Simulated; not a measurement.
# Ca3BrCl3: one candidate of a structure search, part 2 of 3

The task: take a trial cell of Ca3BrCl3 to zero force and stress.

DFT PBE, scalar-relativistic, plane waves, PAW. The steps go on from the part before.

### Step 3. Rough relaxation on the coarse mesh

File input.yaml:

```yaml
crystal:
  lattice:
    - [6.93790445, 0.0, 0.0]
    - [-3.46895222, 6.0084015, 0.0]
    - [0.0, 0.0, 4.95221549]
  atoms:
    - { symbol: Ca, position: [0.33333333, 0.66666667, 0.0] }
    - { symbol: Ca, position: [0.66666667, 0.33333333, 0.0] }
    - { symbol: Ca, position: [0.0, 0.0, 0.5] }
    - { symbol: Br, position: [0.0, 0.0, 0.0] }
    - { symbol: Cl, position: [0.5, 0.0, 0.0] }
    - { symbol: Cl, position: [0.0, 0.5, 0.0] }
    - { symbol: Cl, position: [0.5, 0.5, 0.0] }
basis:
  ecutwfc: 420
kpoints:
  mp_grid: { grid: [3, 3, 4] }
hamiltonian:
  xc: pbe
scf:
  occupations: { method: gaussian, width: 0.1 }
  lower_state_search: "off"
output:
  forces: true
  stress: true
  eigenvalues: true
relax:
  adjacent_minimum: "off"
  f_tol: 0.04
  max_steps: 70
  cell: { stress_tol: 0.4 }
```

Launch:

```
dft run input.yaml --threads 1 --pin off --max-ram 2560MiB --backend cpu --events-out ev --progress --plain --runs-dir out
```

What it wrote:

```text
Warning: RAYON_NUM_THREADS=1 ignored (pool sized by the plan → 1); use --threads N
Engine: dft, x86_64-unknown-linux-gnu
Pseudopotentials: kind: paw
Pseudopotential: Ca, paw, valence charge 10, recommended cutoff 420 eV (normal), Ca.paw
Pseudopotential: Br, paw, valence charge 7, recommended cutoff 420 eV (normal), Br.paw
Pseudopotential: Cl, paw, valence charge 7, recommended cutoff 420 eV (normal), Cl.paw
Functional definition: PBE
  parameter kappa = 0.804
  parameter beta = 0.06672455060314922
  exchange = pbe_x(kappa = kappa, mu = beta*pi^2/3)
  correlation = pbe_c(beta = beta)
Crystal: 7 atoms, lattice volume = 206.437 Å³
Basis set: ecut = 420 eV, 4043 PW (Γ), exchange–correlation on 96×96×72 points (8 copies of the dense FFT grid, shifted against one another)
Bands: 36, of which v1, the nominal top of the filled ones, is band 29 counted from 1 (28 counted from 0)
Symmetry: 24 space group operations
Space group: P6/mmm (ITA 191), of the structure as read, at distance tolerance 5.9e-5 Å
k-points: 9 of 36
Non-local potential: Ca, projectors of the file, l = 0: 3, l = 1: 2, l = 2: 2
Non-local potential: Br, projectors of the file, l = 0: 2, l = 1: 2, l = 2: 2
Non-local potential: Cl, projectors of the file, l = 0: 2, l = 1: 2, l = 2: 2
PAW form: soft (Blöchl's): semilocal exchange-correlation on the pseudo side does not see the compensation charge
PAW one-centre angular grid: Ca, 110 points (default); XC on 64 Gauss nodes
PAW one-centre angular grid: Br, 110 points (default); XC on 64 Gauss nodes
PAW one-centre angular grid: Cl, 110 points (default); XC on 64 Gauss nodes
Initial density: superposition of atomic densities (neutral atoms: chi_scale 0, normalization atom), corrected by the library's trained network
Initial wavefunctions: pseudopotential atomic-orbital guess
Functional: x = pbe(κ = 0.804, μ = 0.2195149727645171), c = pbe(β = 0.06672455060314922)
SCF iter   1: F=—  HF=-11468.276777 eV  |F-HF|=—  |Δ(HF+E_count)|=         —  Δρ=4.00e-3  dr2=6.25e-2  ethr=1.77e-3  ⟨swp⟩=11.7  Hψ=1909  notcnv=0
preconditioner: auto → Kerker (q_TF=auto, 2.208 Å⁻¹)  [metal: Δε(μ)=0.101 eV  Ē_g=6.913 eV  σ=0.100 eV  W_gap=0.43  n_scr=32 (ndim 8)  ℏωp=13.2 eV  f_vac=0.010  D(μ)=5.05/eV (n_scr^D=32)]
SCF iter   2: F=—  HF=-11468.270536 eV  |F-HF|=—  |Δ(HF+E_count)|=   6.24e-3  Δρ=2.51e-3  dr2=3.42e-2  ethr=1.08e-4  ⟨swp⟩=2.1  Hψ=557  notcnv=0  defer=5
SCF iter   3: F=—  HF=-11468.273564 eV  |F-HF|=—  |Δ(HF+E_count)|=   3.03e-3  Δρ=7.75e-4  dr2=4.93e-3  ethr=5.90e-5  ⟨swp⟩=2.0  Hψ=325  notcnv=0  defer=5
SCF iter   4: F=—  HF=-11468.273509 eV  |F-HF|=—  |Δ(HF+E_count)|=   5.49e-5  Δρ=3.42e-4  dr2=7.93e-4  ethr=8.51e-6  ⟨swp⟩=2.2  Hψ=405  notcnv=0  defer=5
SCF iter   5: F=—  HF=-11468.273359 eV  |F-HF|=—  |Δ(HF+E_count)|=   1.50e-4  Δρ=1.31e-4  dr2=9.34e-5  ethr=1.37e-6  ⟨swp⟩=2.8  Hψ=460  notcnv=0  defer=5
SCF iter   6: F=—  HF=-11468.273487 eV  |F-HF|=—  |Δ(HF+E_count)|=   1.28e-4  Δρ=5.84e-5  dr2=2.26e-5  ethr=1.61e-7  ⟨swp⟩=2.1  Hψ=487  notcnv=0  defer=10
SCF iter   7: F=—  HF=-11468.273492 eV  |F-HF|=—  |Δ(HF+E_count)|=   5.07e-6  Δρ=2.14e-5  dr2=2.69e-6  ethr=3.89e-8  ⟨swp⟩=2.1  Hψ=441  notcnv=0  defer=10
SCF iter   8: F=—  HF=-11468.273492 eV  |F-HF|=—  |Δ(HF+E_count)|=   9.55e-8  Δρ=6.69e-6  dr2=2.61e-7  ethr=4.64e-9  ⟨swp⟩=2.4  Hψ=483  notcnv=0  defer=10
SCF iter   9: F=-11468.273492 eV  HF=-11468.273492 eV  |F-HF|=6.08e-9  |Δ(HF+E_count)|=   5.01e-8  Δρ=2.30e-6  dr2=2.93e-8  ethr=1.72e-10  ⟨swp⟩=10.9  Hψ=1377  notcnv=0
SCF 1 converged in 9 iterations: F = -11468.273492 eV  dr2 = 2.93e-8
relax step   1: F+E_penalty+E_count = -11468.27349233 eV  Δ(F+E_penalty+E_count) = +0.000e0 eV  max|allowed force component| = 4.890e-17 eV/Å  Δτ_max = 0.0000 Å  P = +38.501 GPa  Ω = 206.437 Å³  (9 SCF iters, dr2 threshold 1.00e-7 eV, accepted)
Crystal: 7 atoms, lattice volume = 229.371 Å³
Basis set: ecut = 420 eV, 4493 PW (Γ), exchange–correlation on 96×96×72 points (8 copies of the dense FFT grid, shifted against one another)
Initial density: handed on by an earlier stage of this run
Initial wavefunctions: those handed on with the density
iter 1 solved again at ethr=6.68e-4 eV; its pass at ethr=3.10e-3 eV (dr2=3.88e-1 eV) is discarded
SCF iter   1: F=—  HF=-11474.145227 eV  |F-HF|=—  |Δ(HF+E_count)|=         —  Δρ=8.64e-3  dr2=3.88e-1  ethr=6.68e-4  ⟨swp⟩=1.1  Hψ=1974  notcnv=0
preconditioner: auto → Kerker (q_TF=auto, 2.170 Å⁻¹)  [metal: Δε(μ)=0.023 eV  Ē_g=6.805 eV  σ=0.100 eV  W_gap=0.13  n_scr=44 (ndim 8)  ℏωp=12.5 eV  f_vac=0.000  D(μ)=6.55/eV (n_scr^D=44)]
SCF iter   2: F=—  HF=-11474.053393 eV  |F-HF|=—  |Δ(HF+E_count)|=   9.18e-2  Δρ=5.12e-3  dr2=1.71e-1  ethr=6.68e-4  ⟨swp⟩=2.3  Hψ=392  notcnv=0
SCF iter   3: F=—  HF=-11473.993902 eV  |F-HF|=—  |Δ(HF+E_count)|=   5.95e-2  Δρ=1.44e-3  dr2=1.50e-2  ethr=2.94e-4  ⟨swp⟩=3.1  Hψ=598  notcnv=0  defer=1
SCF iter   4: F=—  HF=-11473.991528 eV  |F-HF|=—  |Δ(HF+E_count)|=   2.37e-3  Δρ=5.35e-4  dr2=1.32e-3  ethr=2.58e-5  ⟨swp⟩=2.4  Hψ=519  notcnv=0  defer=4
SCF iter   5: F=—  HF=-11473.991918 eV  |F-HF|=—  |Δ(HF+E_count)|=   3.90e-4  Δρ=1.87e-4  dr2=1.17e-4  ethr=2.28e-6  ⟨swp⟩=2.0  Hψ=430  notcnv=0  defer=4
SCF iter   6: F=—  HF=-11473.992264 eV  |F-HF|=—  |Δ(HF+E_count)|=   3.46e-4  Δρ=5.73e-5  dr2=2.74e-5  ethr=2.02e-7  ⟨swp⟩=2.0  Hψ=423  notcnv=0  defer=4
SCF iter   7: F=—  HF=-11473.992269 eV  |F-HF|=—  |Δ(HF+E_count)|=   5.57e-6  Δρ=2.47e-5  dr2=6.26e-6  ethr=4.72e-8  ⟨swp⟩=2.1  Hψ=356  notcnv=0  defer=4
SCF iter   8: F=—  HF=-11473.992269 eV  |F-HF|=—  |Δ(HF+E_count)|=   4.97e-7  Δρ=1.15e-5  dr2=1.04e-6  ethr=1.08e-8  ⟨swp⟩=2.4  Hψ=450  notcnv=0  defer=4
SCF iter   9: F=-11473.992269 eV  HF=-11473.992269 eV  |F-HF|=4.19e-8  |Δ(HF+E_count)|=   1.53e-7  Δρ=4.98e-6  dr2=1.77e-7  ethr=1.21e-9  ⟨swp⟩=12.3  Hψ=1445  notcnv=0
SCF 2 converged in 9 iterations: F = -11473.992269 eV  dr2 = 1.77e-7
relax step   2: F+E_penalty+E_count = -11473.99226865 eV  Δ(F+E_penalty+E_count) = -5.719e0 eV  max|allowed force component| = 1.784e-17 eV/Å  Δτ_max = 0.0000 Å  P = +25.040 GPa  Ω = 229.371 Å³  energy of the carried Pulay correction = -1.136e-3 eV  (9 SCF iters, dr2 threshold 7.00e-7 eV, accepted)
Crystal: 7 atoms, lattice volume = 254.954 Å³
Basis set: ecut = 420 eV, 5003 PW (Γ), exchange–correlation on 96×96×72 points (8 copies of the dense FFT grid, shifted against one another)
iter 1 solved again at ethr=5.47e-4 eV; its pass at ethr=3.10e-3 eV (dr2=3.17e-1 eV) is discarded
SCF iter   1: F=—  HF=-11477.942732 eV  |F-HF|=—  |Δ(HF+E_count)|=         —  Δρ=7.28e-3  dr2=3.17e-1  ethr=5.47e-4  ⟨swp⟩=1.0  Hψ=1966  notcnv=0
preconditioner: auto → Kerker (q_TF=auto, 2.132 Å⁻¹)  [metal: Δε(μ)=0.009 eV  Ē_g=6.797 eV  σ=0.100 eV  W_gap=0.05  n_scr=44 (ndim 8)  ℏωp=11.9 eV  f_vac=0.000  D(μ)=6.28/eV (n_scr^D=44)]
SCF iter   2: F=—  HF=-11477.864466 eV  |F-HF|=—  |Δ(HF+E_count)|=   7.83e-2  Δρ=4.36e-3  dr2=1.40e-1  ethr=5.46e-4  ⟨swp⟩=2.6  Hψ=392  notcnv=0
SCF iter   3: F=—  HF=-11477.813064 eV  |F-HF|=—  |Δ(HF+E_count)|=   5.14e-2  Δρ=1.24e-3  dr2=1.19e-2  ethr=2.42e-4  ⟨swp⟩=2.9  Hψ=572  notcnv=0
SCF iter   4: F=—  HF=-11477.811645 eV  |F-HF|=—  |Δ(HF+E_count)|=   1.42e-3  Δρ=4.75e-4  dr2=1.19e-3  ethr=2.05e-5  ⟨swp⟩=2.3  Hψ=550  notcnv=0  defer=1
SCF iter   5: F=—  HF=-11477.812103 eV  |F-HF|=—  |Δ(HF+E_count)|=   4.58e-4  Δρ=1.71e-4  dr2=1.15e-4  ethr=2.05e-6  ⟨swp⟩=2.0  Hψ=429  notcnv=0  defer=1
SCF iter   6: F=—  HF=-11477.812482 eV  |F-HF|=—  |Δ(HF+E_count)|=   3.79e-4  Δρ=5.29e-5  dr2=2.90e-5  ethr=1.99e-7  ⟨swp⟩=2.0  Hψ=427  notcnv=0  defer=1
SCF iter   7: F=—  HF=-11477.812487 eV  |F-HF|=—  |Δ(HF+E_count)|=   5.30e-6  Δρ=2.32e-5  dr2=6.26e-6  ethr=4.99e-8  ⟨swp⟩=2.0  Hψ=354  notcnv=0  defer=1
SCF iter   8: F=—  HF=-11477.812487 eV  |F-HF|=—  |Δ(HF+E_count)|=   2.37e-7  Δρ=1.13e-5  dr2=1.20e-6  ethr=1.08e-8  ⟨swp⟩=2.4  Hψ=479  notcnv=0  defer=1
SCF iter   9: F=-11477.812487 eV  HF=-11477.812487 eV  |F-HF|=5.28e-8  |Δ(HF+E_count)|=   1.53e-7  Δρ=4.79e-6  dr2=2.01e-7  ethr=1.21e-9  ⟨swp⟩=10.2  Hψ=1450  notcnv=0
SCF 3 converged in 9 iterations: F = -11477.812487 eV  dr2 = 2.01e-7
relax step   3: F+E_penalty+E_count = -11477.81248679 eV  Δ(F+E_penalty+E_count) = -3.820e0 eV  max|allowed force component| = 1.156e-18 eV/Å  Δτ_max = 0.0000 Å  P = +15.525 GPa  Ω = 254.954 Å³  energy of the carried Pulay correction = -2.268e-3 eV  (9 SCF iters, dr2 threshold 7.00e-7 eV, accepted)
[... 12 lines left out ...]
relax step   4: F+E_penalty+E_count = -11480.25188677 eV  Δ(F+E_penalty+E_count) = -2.439e0 eV  max|allowed force component| = 5.700e-18 eV/Å  Δτ_max = 0.0000 Å  P = +8.904 GPa  Ω = 283.084 Å³  energy of the carried Pulay correction = -3.378e-3 eV  (7 SCF iters, dr2 threshold 7.00e-7 eV, accepted)
[... 12 lines left out ...]
relax step   5: F+E_penalty+E_count = -11481.69973799 eV  Δ(F+E_penalty+E_count) = -1.448e0 eV  max|allowed force component| = 1.301e-18 eV/Å  Δτ_max = 0.0000 Å  P = +4.042 GPa  Ω = 317.273 Å³  energy of the carried Pulay correction = -4.563e-3 eV  (7 SCF iters, dr2 threshold 7.00e-7 eV, accepted)
[... 12 lines left out ...]
relax step   6: F+E_penalty+E_count = -11482.26509256 eV  Δ(F+E_penalty+E_count) = -5.654e-1 eV  max|allowed force component| = 1.342e-19 eV/Å  Δτ_max = 0.0000 Å  P = +0.896 GPa  Ω = 349.776 Å³  energy of the carried Pulay correction = -5.572e-3 eV  (7 SCF iters, dr2 threshold 7.00e-7 eV, accepted)
[... 12 lines left out ...]
relax step   7: F+E_penalty+E_count = -11482.30390580 eV  Δ(F+E_penalty+E_count) = -3.881e-2 eV  max|allowed force component| = 6.996e-19 eV/Å  Δτ_max = 0.0000 Å  P = -0.076 GPa  Ω = 362.493 Å³  energy of the carried Pulay correction = -5.939e-3 eV  (7 SCF iters, dr2 threshold 7.00e-7 eV, accepted)
[... 12 lines left out ...]
relax step   8: F+E_penalty+E_count = -11482.56023438 eV  Δ(F+E_penalty+E_count) = -2.563e-1 eV  max|allowed force component| = 6.273e-19 eV/Å  Δτ_max = 0.0000 Å  P = +0.818 GPa  Ω = 362.493 Å³  stress off target by 1.08e0 GPa  SCF on the basis re-selected at this cell (its energy is not comparable with the rows above)  (7 SCF iters)
[... 12 lines left out ...]
relax step   9: F+E_penalty+E_count = -11482.60570096 eV  Δ(F+E_penalty+E_count) = -4.547e-2 eV  max|allowed force component| = 1.988e-19 eV/Å  Δτ_max = 0.0000 Å  P = +0.223 GPa  Ω = 374.724 Å³  energy of the carried Pulay correction = -2.849e-4 eV  (6 SCF iters, dr2 threshold 7.00e-7 eV, accepted)
iter 1 solved again at ethr=7.42e-7 eV; its pass at ethr=3.10e-3 eV (dr2=4.31e-4 eV) is discarded
SCF iter   1: F=—  HF=-11482.606021 eV  |F-HF|=—  |Δ(HF+E_count)|=         —  Δρ=2.36e-5  dr2=9.53e-7  ethr=7.42e-7  ⟨swp⟩=6.0  Hψ=3037  notcnv=0
eigensolver tolerance schedule: the retry pair's looser diagonalisation over-reported the residual by 450.66 of it (diagonalisation noise at 0.12 of the residual, at the tolerance the schedule requests for it); recorded, not acted on — ethr = c·dr2/N_el stays at c = 1.0e-1
preconditioner: auto → LDOS  [metal: Δε(μ)=0.051 eV  Ē_g=6.018 eV  σ=0.100 eV  W_gap=0.28  n_scr=56 (ndim 8)  ℏωp=9.8 eV  f_vac=0.158  D(μ)=4.91/eV (n_scr^D=26)  β→1.0]
SCF iter   2: F=—  HF=-11482.605957 eV  |F-HF|=—  |Δ(HF+E_count)|=   6.36e-5  Δρ=6.61e-6  dr2=2.14e-7  ethr=1.64e-9  ⟨swp⟩=3.2  Hψ=701  notcnv=0
SCF iter   3: F=—  HF=-11482.605957 eV  |F-HF|=—  |Δ(HF+E_count)|=   2.37e-7  Δρ=3.74e-6  dr2=1.06e-7  ethr=3.69e-10  ⟨swp⟩=2.0  Hψ=563  notcnv=0
SCF iter   4: F=—  HF=-11482.605957 eV  |F-HF|=—  |Δ(HF+E_count)|=   2.93e-8  Δρ=1.24e-6  dr2=8.21e-9  ethr=1.83e-10  ⟨swp⟩=3.0  Hψ=646  notcnv=0
SCF iter   5: F=-11482.605957 eV  HF=-11482.605957 eV  |F-HF|=8.68e-10  |Δ(HF+E_count)|=   3.03e-9  Δρ=5.17e-7  dr2=1.91e-9  ethr=7.72e-12  ⟨swp⟩=8.1  Hψ=1253  notcnv=0
SCF 10 converged in 5 iterations: F = -11482.605957 eV  dr2 = 1.91e-9
relax step  10: F+E_penalty+E_count = -11482.60595742 eV  Δ(F+E_penalty+E_count) = -2.565e-4 eV  max|allowed force component| = 1.420e-19 eV/Å  Δτ_max = 0.0000 Å  P = +0.222 GPa  Ω = 374.724 Å³  stress off target by 3.00e-1 GPa  SCF on the basis re-selected at this cell (its energy is not comparable with the rows above)  (5 SCF iters)
basis re-selected at this cell: Δ(F+E_penalty+E_count) = -2.565e-4 eV, ΔP = -0.001 GPa vs the last step (what re-selecting the basis moved, of the pressure what is left beyond the Pulay correction that the steps carried, after the strain that the cell walked since its last selection, with what the two solves' SCF thresholds leave and, on support functions, any second-order correction that the steps lacked; it is no measure of the basis error at this ecutwfc). This SCF's stress stands 3.00e-1 GPa from its target on what of the cell is left free (relax.cell.stress_tol is 4.00e-1 GPa) and its largest allowed force component is 1.42e-19 eV/Å (relax.f_tol is 4.00e-2 eV/Å): within both
SCF converged after 5 iterations
Free energy (F): -11482.605957 eV
Harris-Foulkes:  -11482.605957 eV  (|F-HF|=8.68e-10)
Internal energy: -11482.581392 eV  (E = F + TS)
E sigma→0 (E₀):  -11482.593675 eV
Entropy (-TS):   -0.024566 eV (-3.509 meV/atom)
Fermi energy:    2.541570 eV
--- Per-component energies (eV) ---
  E_band       = -814.911177
  E_kinetic    = 1447.545103
  E_local      = -4981.653576  (includes V_loc(G=0)·N_el)
  E_nonlocal   = 346.718718
  E_hartree    = 1773.918588
  E_xc         = -995.211516
  E_vxc        = -979.657435  (∫ρ·V_xc dr)
  E_paw        = -6799.487311  (= ΣΔE_a)
  E_vpaw       = -195.701017  (= ΣTr[D̂ρ^β])
  E_aug_tail   = 0.000249  (compensation charges beyond the density's cutoff)
  E_ewald      = -2274.411647
  E_smearing   = -0.024566  (= −TS)
  E_closure    = -0.000000  (closes the sum)
  Σ components = -11482.605957   (vs F -11482.605957, Δ=0.00e0)
--- Forces (eV/Å), atoms counted from 1 ---
  atom   1  Ca    -0.00000000     0.00000000     0.00000000
  atom   2  Ca    -0.00000000    -0.00000000     0.00000000
  atom   3  Ca     0.00000000     0.00000000     0.00000000
  atom   4  Br     0.00000000    -0.00000000     0.00000000
  atom   5  Cl     0.00000000     0.00000000     0.00000000
  atom   6  Cl     0.00000000     0.00000000     0.00000000
  atom   7  Cl     0.00000000     0.00000000     0.00000000
  max |Σ_I F_I| component: 1.08e-19 eV/Å
--- Stress (GPa, compression-positive) ---
        0.300219      -0.000000       0.000000
       -0.000000       0.300219       0.000000
        0.000000       0.000000       0.066267
  P = ⅓ Tr σ = 0.2222 GPa (2.222 kbar)
--- Band table (eV; the first three rows and the last of 9) ---
  k-point 0: bands = ["-40.8965", "-40.6520", "-40.6513", "-21.9393", "-21.9393", "-21.8130", "-21.7224", "-21.7224", "-21.6989", "-21.6979", "-21.6785", "-21.6785", "-14.6303", "-14.4356", "-14.4356", "-14.1232", "-4.0892", "-3.4301", "-3.4301", "-2.8772", "-2.8772", "-2.6395", "-2.6189", "-2.6189", "-2.5003", "-2.3973", "-1.8279", "-1.8279", "1.4474", "2.8716", "3.1797", "3.3443", "3.3443", "3.5966", "3.5966", "4.0322"]
  k-point 1: bands = ["-40.8965", "-40.6520", "-40.6513", "-21.9391", "-21.9391", "-21.8278", "-21.7223", "-21.7223", "-21.6994", "-21.6984", "-21.6785", "-21.6785", "-14.6285", "-14.4343", "-14.4343", "-14.0329", "-4.0788", "-3.4272", "-3.4272", "-3.0989", "-2.8703", "-2.8703", "-2.6726", "-2.6726", "-2.6609", "-2.3931", "-1.8816", "-1.8816", "1.9009", "3.1545", "3.4640", "3.5130", "3.5130", "3.5391", "3.5391", "4.0805"]
  k-point 2: bands = ["-40.8964", "-40.6519", "-40.6513", "-21.9389", "-21.9389", "-21.8424", "-21.7223", "-21.7223", "-21.6999", "-21.6989", "-21.6784", "-21.6784", "-14.6267", "-14.4330", "-14.4330", "-13.9401", "-4.0684", "-3.5515", "-3.4242", "-3.4242", "-2.8637", "-2.8637", "-2.7438", "-2.7246", "-2.7246", "-2.3888", "-1.9323", "-1.9323", "2.5578", "3.3906", "3.3906", "3.7668", "3.7837", "3.8142", "3.8142", "3.8786"]
  k-point 8: bands = ["-40.8964", "-40.6516", "-40.6516", "-21.9389", "-21.9389", "-21.8424", "-21.7228", "-21.7005", "-21.7005", "-21.6994", "-21.6994", "-21.6779", "-14.5304", "-14.5304", "-14.4334", "-13.9411", "-3.7547", "-3.7547", "-3.5459", "-3.4115", "-2.7626", "-2.7390", "-2.7390", "-2.7234", "-2.6311", "-2.6311", "-2.0387", "-2.0387", "2.6238", "3.3771", "3.3771", "3.7665", "3.7665", "3.7968", "4.1306", "4.1306"]
--- Relaxed structure (8 steps of the walk, 8 accepted, 2 SCFs on fresh bases) ---
  F+E_penalty+E_count = -11482.60595742 eV   max|allowed force component| = 1.420e-19 eV/Å   (the final SCF, on the basis selected at the relaxed cell)
  cell:  # Å, volume = 374.7240 Å³
    - [8.90890770639218, -3.7068542956609033e-9, 9.9477732683713e-33]
    - [-4.4544538499858595, 7.715340395560012, -2.885395876088036e-33]
    - [6.88546280595421e-33, 1.7213657014885523e-33, 5.451700341106558]
  atoms:
    - { symbol: Ca, position: [0.33333333333333315, 0.6666666666666664, -6.228745846264144e-35] }
    - { symbol: Ca, position: [0.6666666666666666, 0.3333333333333332, -6.223721570333008e-35] }
    - { symbol: Ca, position: [-1.3279498683054178e-35, -1.154323753851928e-35, 0.49999999999999983] }
    - { symbol: Br, position: [-3.5741255049880637e-35, -8.538179844663314e-36, 1.1550528607089402e-36] }
    - { symbol: Cl, position: [0.5, -2.2167327037810367e-67, 8.120758406730349e-35] }
    - { symbol: Cl, position: [-2.7755575615628914e-17, 0.4999999999999999, -3.6030235049826e-34] }
    - { symbol: Cl, position: [0.5, 0.49999999999999994, 4.0130933487550915e-34] }
```

Run time: 2.1 min. Hardware: 1 thread of AMD EPYC (Zen 3), shared host; peak memory 0.58 GiB.

The steps of the relaxation:

| step | energy from step 1 (eV/cell) | largest force component (eV/Å) | pressure (GPa) | volume (Å³) |
| --- | --- | --- | --- | --- |
| 1 | 0.0000 | 0.0000 | 38.50 | 206.44 |
| 2 | -5.7188 | 0.0000 | 25.04 | 229.37 |
| 3 | -9.5390 | 0.0000 | 15.52 | 254.95 |
| 4 | -11.9784 | 0.0000 | 8.90 | 283.08 |
| 5 | -13.4262 | 0.0000 | 4.04 | 317.27 |
| 6 | -13.9916 | 0.0000 | 0.90 | 349.78 |
| 7 | -14.0304 | 0.0000 | -0.08 | 362.49 |
| 8 | -14.2867 | 0.0000 | 0.82 | 362.49 |
| 9 | -14.3322 | 0.0000 | 0.22 | 374.72 |
| 10 | -14.3325 | 0.0000 | 0.22 | 374.72 |

Step 1 is the start. Steps 8, 10 each repeat the geometry before them on a plane-wave basis chosen anew, so the energy can jump there without any move.

|  | before | after | change |
| --- | --- | --- | --- |
| a (Å) | 6.938 | 8.909 | +28.4 % |
| b (Å) | 6.938 | 8.909 | +28.4 % |
| c (Å) | 4.952 | 5.452 | +10.1 % |
| volume (Å³/atom) | 29.49 | 53.53 | +81.5 % |
| shortest distance (Å) | 2.003 | 2.572 | +28.4 % |
| space group (0.01 Å) | P6/mmm | P6/mmm | same |

The run keeps the 24 symmetry operations of the start, so it could not have lowered the symmetry.

[end of part 2 of 3]
